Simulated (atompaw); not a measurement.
# Pseudopotential generation for Si: PAW (atompaw), PBE

Aim: build the potential from the settings below, then test how well it stands in for the atom: scattering, ghost states and the plane-wave cutoff that it needs.

Program: atompaw 4.2.0.5. Reference atom: PBE, scalar-relativistic, spherical and spin-unpolarised. All values are calculated.

### 1 The atom and the settings

The settings as typed:

```json
{
 "element": "silicon (Si, Z = 14)",
 "type": "PAW",
 "frozen core": "[Ne]",
 "valence charge": "4",
 "reference configuration": "3s2 3p2",
 "partial waves": "3s (bound): rc 1.95 bohr; 3s channel at 0.85 Ry: rc 2.25 bohr; 3p (bound): rc 2.25 bohr; 3p channel at 1.5 Ry: rc 2.25 bohr; 3d channel at -0.1 Ry: rc 2.25 bohr; 3d channel at 0.65 Ry: rc 1.90 bohr",
 "local potential": "troulliermartins scheme with l = 3 at 0 Ry, radius 2.10 bohr",
 "core correction": "smooth core density matched at 2.10 bohr",
 "augmentation charge": "sinc compensation charge, radius 1.70 bohr; PAW radius 2.25 bohr; waves and projectors: custom polynom gramschmidtortho"
}
```

### 2 Generating the potential

Si.input

```
Si 14
GGA-PBE scalarrelativistic loggrid 1500 logderivrange -3 5 201
3 3 0 0 0 0
3 1 2
0 0 0
c
c
v
c
v
2
2.25 1.70 2.10 2.10
y
0.85
n
y
1.5
n
y
-0.1
y
0.65
n
custom polynom gramschmidtortho sinc
3 0 troulliermartins
1.95
2.25
2.25
2.25
2.25
1.90
PWSCFOUT
UPFDX 0.0125d0 UPFXMIN -7.d0 UPFZMESH 14.d0
END
```

Run with:

```sh
$ atompaw < Si.input > Si.log
```

What the program wrote to the file Si (summary file):

```text
 Completed calculations for Si (AE)

 Exchange-correlation type: GGA, Perdew-Burke-Ernzerhof

 Radial integration grid is logarithmic 
 r0 =   5.6515946E-04 h =   7.9122324E-03   n =      1500 rmax =   8.0000000E+01

 Scalar relativistic calculation

 AEatom converged in  30 iterations
   nz     =  14.00
   delta  =       2.219829244324E-17

 All Electron Orbital energies:         
  n  l      occupancy      energy
  1  0      2.0000000E+00 -1.3126400E+02
  2  0      2.0000000E+00 -1.0253096E+01
  3  0      2.0000000E+00 -7.9472925E-01
  2  1      6.0000000E+00 -7.0234712E+00
  3  1      2.0000000E+00 -2.9996295E-01

 Total energy
   Total                    :     -579.67368138932579

 ---
 Completed calculations for Si (SC)

 Exchange-correlation type: GGA, Perdew-Burke-Ernzerhof

 Radial integration grid is logarithmic 
 r0 =   5.6515946E-04 h =   7.9122324E-03   n =      1500 rmax =   8.0000000E+01

 Scalar relativistic calculation

 SCatom converged in   1 iterations
   nz     =  14.00
   delta  =       1.698419930797E-18

 Valence Electron Orbital energies:         
  n  l      occupancy      energy
   3  0      2.0000000E+00 -7.9472925E-01
   3  1      2.0000000E+00 -2.9996295E-01

 Total energy
   Total                    :     -579.67368138938764
   Valence                  :      -46.32758577969085

 PAW parameters: 
       lmax =            2
         rc =    2.2554879937878347     
        irc =         1049
   rc_shape =    1.7097689905271958     
    rc_vloc =    2.1004209338170639     
    rc_core =    2.1004209338170639     
   Vloc: Norm-conserving Troullier-Martins with l= 3;e=   0.0000E+00
   Projector type: polynomial pseudization + Gram-Schmidt ortho.
   Sinc^2 compensation charge shape zeroed at   1.7098E+00

 Number of basis functions     6
 No.   n  nodes  l      Energy         Cp coeff         Occ
  1    3    2    0   -0.7947292E+00  0.1000000E+01  0.2000000E+01
  2  999    3    0    0.8500000E+00 -0.3403518E-01  0.0000000E+00
  3    3    1    1   -0.2999630E+00  0.1000000E+01  0.2000000E+01
  4  999    2    1    0.1500000E+01  0.2351585E-01  0.0000000E+00
  5  999    0    2   -0.1000000E+00  0.1000000E+01  0.0000000E+00
  6  999    1    2    0.6500000E+00  0.2859524E+00  0.0000000E+00

 Eigenvalues of overlap operator (in the basis of projectors):
    1        2.11513974E-04
    2        2.51498267E-02
    3        1.17494075E+00
    4        3.73740368E+00
    5        6.66625337E+00
    6        4.84289978E+01

 Orbital leakage outside PAW augmentation regions
   orb  is_core?  %out_of_sphere
   1 0    T           0.00
   2 0    T           0.00
   3 0    F          39.80
   2 1    T           0.01
   3 1    F          62.12

 Summary of PAW energies
   Total valence energy     :    -46.32759412535351
   Smooth energy            :      7.80072731382229
   One center               :    -54.12832143917580
   Smooth kinetic           :      2.55160377886010
   Vloc energy              :     -0.11319840835138
   Smooth exch-corr         :     -2.12300066346772
   One-center xc            :    -39.17434420383628

  Detected negative values for pseudo core + nhat
    which may cause trouble 
  Please try reducing rc_core and or adjusting compensation charge shape
```

It took 2.7 s on 1 thread of Intel Xeon Platinum 8259CL at 2.50GHz, shared host.

All-electron and pseudo partial waves u(r) = r·R(r), from the program's wave files:

| r (bohr) | 3s AE | 3s PS | 3p AE | 3p PS |
| --- | --- | --- | --- | --- |
| 0.087 | 0.1478 | 0.0359 | -0.0835 | 0.0031 |
| 0.173 | -0.0638 | 0.0720 | -0.1897 | 0.0123 |
| 0.260 | -0.2489 | 0.1096 | -0.2489 | 0.0274 |
| 0.346 | -0.3317 | 0.1483 | -0.2565 | 0.0479 |
| 0.433 | -0.3256 | 0.1892 | -0.2253 | 0.0738 |
| 0.519 | -0.2591 | 0.2316 | -0.1696 | 0.1038 |
| 0.606 | -0.1564 | 0.2764 | -0.0990 | 0.1380 |
| 0.692 | -0.0386 | 0.3223 | -0.0228 | 0.1749 |
| 0.779 | 0.0838 | 0.3701 | 0.0556 | 0.2146 |
| 0.865 | 0.2000 | 0.4179 | 0.1310 | 0.2552 |
| 0.952 | 0.3079 | 0.4661 | 0.2030 | 0.2970 |
| 1.038 | 0.4024 | 0.5126 | 0.2687 | 0.3381 |
| 1.125 | 0.4848 | 0.5576 | 0.3290 | 0.3787 |
| 1.212 | 0.5538 | 0.5995 | 0.3830 | 0.4176 |
| 1.298 | 0.6097 | 0.6367 | 0.4304 | 0.4537 |
| 1.385 | 0.6549 | 0.6693 | 0.4724 | 0.4874 |
| 1.471 | 0.6889 | 0.6958 | 0.5083 | 0.5174 |
| 1.558 | 0.7135 | 0.7162 | 0.5389 | 0.5441 |
| 1.644 | 0.7290 | 0.7299 | 0.5639 | 0.5666 |
| 1.731 | 0.7369 | 0.7370 | 0.5842 | 0.5855 |
| 1.817 | 0.7380 | 0.7380 | 0.5997 | 0.6002 |
| 1.904 | 0.7332 | 0.7332 | 0.6111 | 0.6113 |
| 1.990 | 0.7237 | 0.7237 | 0.6187 | 0.6187 |
| 2.077 | 0.7100 | 0.7100 | 0.6229 | 0.6229 |
| 2.163 | 0.6932 | 0.6932 | 0.6240 | 0.6240 |
| 2.250 | 0.6736 | 0.6736 | 0.6225 | 0.6225 |

### 3 Does it scatter like the atom?

Taken from the files of the generation run. The phase is arctan(r·u′/u) with u = r·R, unwrapped, with energies in Ry. A pole is an energy at which the radial function vanishes at the test radius. The pseudo phase is shifted by a multiple of π to meet the all-electron one at the reference energy. Levels narrower than the energy grid can be missing from the poles. The last column is the largest difference on the grid between −1 and +1 Ry.

| channel | radius (bohr) | reference (Ry) | poles AE | poles PS | window around the reference with phases within 0.05 rad (Ry) | largest difference near zero (rad) |
| --- | --- | --- | --- | --- | --- | --- |
| s | 2.25 | -0.79 | 0.93 | 0.93 | below 3.5 | 0.000 |
| p | 2.25 | -0.30 | 1.87 | 1.87 | the whole range | 0.000 |
| d | 2.25 | -0.10 | 2.76 | 2.75 | below 4.8 | 0.000 |

Phases (rad) along the scan:

| E (Ry) | s AE | s PS | d AE | d PS |
| --- | --- | --- | --- | --- |
| -3.00 | 1.216 | 1.215 | 1.321 | 1.321 |
| -2.52 | 1.145 | 1.145 | 1.300 | 1.300 |
| -2.04 | 1.020 | 1.019 | 1.272 | 1.272 |
| -1.56 | 0.736 | 0.735 | 1.236 | 1.235 |
| -1.08 | -0.050 | -0.050 | 1.182 | 1.182 |
| -0.60 | -0.968 | -0.968 | 1.098 | 1.098 |
| -0.12 | -1.320 | -1.320 | 0.943 | 0.943 |
| 0.36 | -1.471 | -1.471 | 0.587 | 0.587 |
| 0.84 | -1.558 | -1.558 | -0.274 | -0.274 |
| 1.32 | -1.619 | -1.619 | -1.034 | -1.034 |
| 1.80 | -1.670 | -1.671 | -1.336 | -1.337 |
| 2.28 | -1.719 | -1.721 | -1.481 | -1.482 |
| 2.76 | -1.773 | -1.781 | -1.571 | -1.573 |
| 3.24 | -1.840 | -1.867 | -1.642 | -1.644 |
| 3.72 | -1.938 | -2.036 | -1.708 | -1.714 |
| 4.20 | -2.106 | -2.651 | -1.786 | -1.798 |
| 4.68 | -2.459 | -4.176 | -1.896 | -1.929 |

### 4 Plane-wave convergence, by spherical Bessel functions

A separate test, outside the generator: the pseudo-atom's Hamiltonian at the reference potential is diagonalised in spherical Bessel functions j_l(qr) that vanish at 20 bohr, with q² up to the cutoff.

All-electron valence levels (Ry): 3s -0.7947, 3p -0.3000. The lowest levels of each channel (Ry) by cutoff; the last column sums, over occupied levels, occupation times the distance from the level at 400 Ry. A positive value at high cutoff is not a bound level.

| cutoff (Ry) | s #1 | p #1 | d #1 | f #1 | Σ f·Δε (mRy) |
| --- | --- | --- | --- | --- | --- |
| 8 | -0.7881 | -0.2996 | 0.0547 | 0.1092 | 14.1 |
| 10 | -0.7918 | -0.2999 | 0.0547 | 0.1092 | 6.0 |
| 12 | -0.7938 | -0.2999 | 0.0546 | 0.1092 | 1.9 |
| 15 | -0.7945 | -0.2999 | 0.0546 | 0.1092 | 0.5 |
| 18 | -0.7946 | -0.3000 | 0.0546 | 0.1092 | 0.2 |
| 21 | -0.7946 | -0.3000 | 0.0546 | 0.1092 | 0.2 |
| 400 | -0.7947 | -0.3000 | 0.0546 | 0.1092 | 0.0 |

The sum stays within 10 mRy from 10 Ry and within 1 mRy from 15 Ry. The sum leaves out empty levels, which can need more. Ghost test: no level below the all-electron spectrum of its channel (s, p, d, f tested).

### 5 Outcome

| quantity | value |
| --- | --- |
| cutoffs for 10 and 1 mRy, occupied levels | 10 Ry and 15 Ry |
| bound ghosts | none found |
| largest phase difference near zero energy, channels read | 0.000 rad |
| lowest eigenvalue of the overlap (Bessel basis) | 0.196 (s) |
| share of valence orbitals outside the PAW sphere | 3s 40 %, 3p 62 % |
| UPF file | not written |

In words: It counts as soft on the atom at that tolerance, with 10 Ry needed at the looser tolerance. The slowest occupied level is 3s: taken alone it needs 12 Ry to come within 1 mRy, against 8 Ry for 3p. No bound ghost shows below the valence levels. Near zero energy the phases of the channels with partial waves agree within 0.001 rad. The pseudo core plus compensation charge is negative at some radii, so no UPF file was written.
